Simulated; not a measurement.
# MnSe at fixed geometry

The system is MnSe, a structure type of another compound, with these elements put in. Wanted, at the geometry given: its forces and stress, its levels, and how its atoms share the electrons.

All numbers below are computed with an electronic-structure code (DFT, r2SCAN, no spin polarisation, plane waves, PAW).

## 1. The structure

Symmetry: P6_3/mmc, No. 194, hexagonal system. Conventional cell: a = 3.964 Å, b = 3.964 Å, c = 5.186 Å, α = 90.00°, β = 90.00°, γ = 120.00°. Se (site symmetry -6m2) is surrounded by 6 Mn at 2.63 Å. Mn (site symmetry -3m) has 2 Mn at 2.59 Å and 6 Se at 2.63 Å as nearest neighbours.

Symmetry-reduced, conventional setting; the input below types the cell that was run:

```cif
data_structure
_symmetry_space_group_name_H-M 'P6_3/mmc'
_symmetry_Int_Tables_number 194
_cell_length_a 3.9642
_cell_length_b 3.9642
_cell_length_c 5.1862
_cell_angle_alpha 90.000
_cell_angle_beta 90.000
_cell_angle_gamma 120.000
_cell_volume 70.58
loop_
_atom_site_label
_atom_site_type_symbol
_atom_site_symmetry_multiplicity
_atom_site_Wyckoff_symbol
_atom_site_fract_x
_atom_site_fract_y
_atom_site_fract_z
_atom_site_occupancy
Se1 Se 2 d 0.33333 0.66667 0.75000 1
Mn1 Mn 2 a 0.00000 0.00000 0.50000 1
```

It is a restart: the density comes from an earlier run on this cell.

## 2. The calculation

Contents of input.yaml:

```yaml
crystal:
  lattice:
    - [1.982094, 3.433083, 0.0]
    - [-1.982094, 3.433083, 0.0]
    - [0.0, 0.0, 5.186159]
  atoms:
    - { symbol: Se, position: [0.3333, 0.3334, 0.25] }
    - { symbol: Se, position: [0.6666, 0.6667, 0.75] }
    - { symbol: Mn, position: [0.0, 0.0, 0.0] }
    - { symbol: Mn, position: [0.0, 0.0, 0.5] }
  symmetry: { tolerance: 0.0003 }
kpoints:
  mp_grid: { grid: [10, 10, 7], shift: [0, 0, 0] }
  band_path:
    path:
      - [0.0, 0.0, 0.0]
      - [0.49999992, -3.3e-07, 0.0]
      - [0.66666634, 0.33333284, 0.0]
      - [0.0, 0.0, 0.0]
      - [0.0, 0.0, 0.5]
      - [0.49999992, -3.3e-07, 0.5]
      - [0.66666634, 0.33333284, 0.5]
      - [0.0, 0.0, 0.5]
      - [0.49999992, -3.3e-07, 0.5]
      - [0.49999992, -3.3e-07, 0.0]
      - [0.66666634, 0.33333284, 0.5]
    npoints: 6
magnetization:
  spin_polarized: false
scf:
  occupations: { method: cold, width: 0.0787 }
  lower_state_search: "off"
  max_iter: 200
hamiltonian:
  pseudopotentials: { kind: paw }
  xc: r2scan
basis:
  ecutwfc: 500
  fft_grid_basis: typed
output:
  forces: true
  stress: true
  eigenvalues: true
  bader: true
  populations: true
  elf: true
  write_potential: true
  volumetric_format: npy
  dos:
    e_range: [-12, 8]
    de: 0.05
    projected: { site_lists: { Mn: [Mn], Se: [Se] } }
checkpoint:
  read: saved_state
```

What does the calculation give? Wanted: largest force; pressure; character; Bader charges.

The runs gave:

| quantity | value |
| --- | --- |
| largest force | 0.000 eV/Å |
| pressure | -16.9 GPa |
| formation energy (elements from separate runs) | 0.26 eV/atom |
| character | metal |
| density of states, mean within 0.25 eV of the Fermi level | 7 per eV per cell |
| Bader charges | Se -0.77, Mn +0.77 e |

It is a metal; within 0.25 eV of the Fermi level the density of states averages 7 per eV per cell, mostly Mn d (90 %). Against the elements' reference phases (Se trigonal (grey) selenium, alpha-Mn (A12); separate runs with the same functional) the formation energy is 0.26 eV per atom, so at this geometry and without moments it is not bound against them. At -16.9 GPa the cell is stretched and would shrink, and unequal principal stresses would change its shape. Mn loses most charge (+0.77 e on average) and Se gains most (-0.77 e).

Limits of this run: no spin polarisation, so a magnetic state may lie lower.

Timing: the run behind this (4 atoms in its input) took 47 s (wall time) on one thread (processor not recorded). The program was a development build.
